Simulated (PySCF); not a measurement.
**CaBi (quartet): changing the method**

Aim: see what other levels and later steps give for CaBi (quartet).

Program: PySCF 2.14.0. Level of theory: each script names its method and basis. These are calculated values, not measurements.

2 further runs of the same task are left out: 1 for a known fault of the program, 1 that didn't finish.

**1. Where the work starts**

CaBi (quartet): 2 atoms, charge 0, spin multiplicity 4.

Bond lengths: Ca1–Bi2 2.897 Å.

**2. The base run**

Input file input.py:

```python
from pyscf import gto, scf

mol = gto.M(
    atom='Ca 0 0 0; Bi 0 0 2.897',
    basis='def2-svpd',
    ecp={'Bi': 'def2-svpd'},
    charge=0,
    spin=3,
    verbose=4,
)
mf = scf.UHF(mol)
mf.kernel()
mf.dip_moment()
print('orbital energies (hartree):', [e[max(0, n-3):n+3].round(4) for e, n in zip(mf.mo_energy, mol.nelec)])
```

Command:

```
$ OMP_NUM_THREADS=1 python input.py
```

Log:

```text
PySCF version 2.14.0

[INPUT] verbose = 4
[INPUT] num. atoms = 2
[INPUT] num. electrons = 43
[INPUT] charge = 0
[INPUT] spin (= nelec alpha-beta = 2S) = 3
[INPUT] symmetry False subgroup None
[INPUT] Mole.unit = angstrom
[INPUT] Symbol           X                Y                Z      unit          X                Y                Z       unit  Magmom
[INPUT]  1 Ca     0.000000000000   0.000000000000   0.000000000000 AA    0.000000000000   0.000000000000   0.000000000000 Bohr   0.0
[INPUT]  2 Bi     0.000000000000   0.000000000000   2.897000000000 AA    0.000000000000   0.000000000000   5.474536582865 Bohr   0.0

nuclear repulsion = 84.0253769496721
number of shells = 23
number of NR pGTOs = 131
number of NR cGTOs = 59
basis = def2-svpd
ecp = {'Bi': 'def2-svpd'}

******** <class 'pyscf.scf.uhf.UHF'> ********
method = UHF
initial guess = minao
damping factor = 0
level_shift factor = 0
DIIS = <class 'pyscf.scf.diis.CDIIS'>
diis_start_cycle = 1
diis_space = 8
diis_damp = 0
SCF conv_tol = 1e-09
SCF conv_tol_grad = None
SCF max_cycles = 50
direct_scf = True
direct_scf_tol = 1e-13
number electrons alpha = 23  beta = 20
Set gradient conv threshold to 3.16228e-05
init E= -863.052581083307
[... the frontier-level lines of each cycle are left out ...]

cycle= 1 E= -889.585100748564  delta_E= -26.5  |g|= 1.07  |ddm|= 9.18
cycle= 2 E= -890.019648825593  delta_E= -0.435  |g|= 0.586  |ddm|= 3.97
cycle= 3 E= -890.236500098218  delta_E= -0.217  |g|= 0.0783  |ddm|=  1.3
cycle= 4 E= -890.247336481738  delta_E= -0.0108  |g|= 0.0268  |ddm|= 0.341
cycle= 5 E= -890.251095903625  delta_E= -0.00376  |g|= 0.015  |ddm|= 0.197
cycle= 6 E= -890.252898211823  delta_E= -0.0018  |g|= 0.00863  |ddm|= 0.133
cycle= 7 E= -890.253626225159  delta_E= -0.000728  |g|= 0.00416  |ddm|= 0.103
cycle= 8 E= -890.253802153446  delta_E= -0.000176  |g|= 0.00156  |ddm|= 0.0611
cycle= 9 E= -890.253817741553  delta_E= -1.56e-05  |g|= 0.000381  |ddm|= 0.0181
cycle= 10 E= -890.253818392527  delta_E= -6.51e-07  |g|= 0.000126  |ddm|= 0.00417
cycle= 11 E= -890.253818463626  delta_E= -7.11e-08  |g|= 4.13e-05  |ddm|= 0.00138
cycle= 12 E= -890.253818470785  delta_E= -7.16e-09  |g|= 1.71e-05  |ddm|= 0.000394
cycle= 13 E= -890.253818472121  delta_E= -1.34e-09  |g|= 7.51e-06  |ddm|= 0.000177
cycle= 14 E= -890.253818472421  delta_E= -3e-10  |g|= 4.55e-06  |ddm|= 4.97e-05
Extra cycle  E= -890.253818472503  delta_E= -8.19e-11  |g|= 3.12e-06  |ddm|= 2.03e-05
converged SCF energy = -890.253818472503  <S^2> = 3.7615906  2S+1 = 4.0057911
Dipole moment(X, Y, Z, Debye):  0.00000, -0.00000, -2.81104
orbital energies (hartree): [array([-0.2929, -0.2929, -0.2027,  0.0126,  0.0126,  0.0297]), array([-1.2633, -0.603 , -0.2452,  0.0034,  0.0116,  0.0116])]
```

Wall time 1.2 s (1 thread of Arm Neoverse V2, shared host); peak memory 0.11 GiB.

Base result: E(SCF) = -890.253818 Eh, 14 cycles, ⟨S²⟩ = 3.762, μ = 2.81 D.

The bond length is a typed value, not an optimised one. The quartet is typed in the script; nothing here shows that it is the ground state.

(Continued in part 2 of 4.)
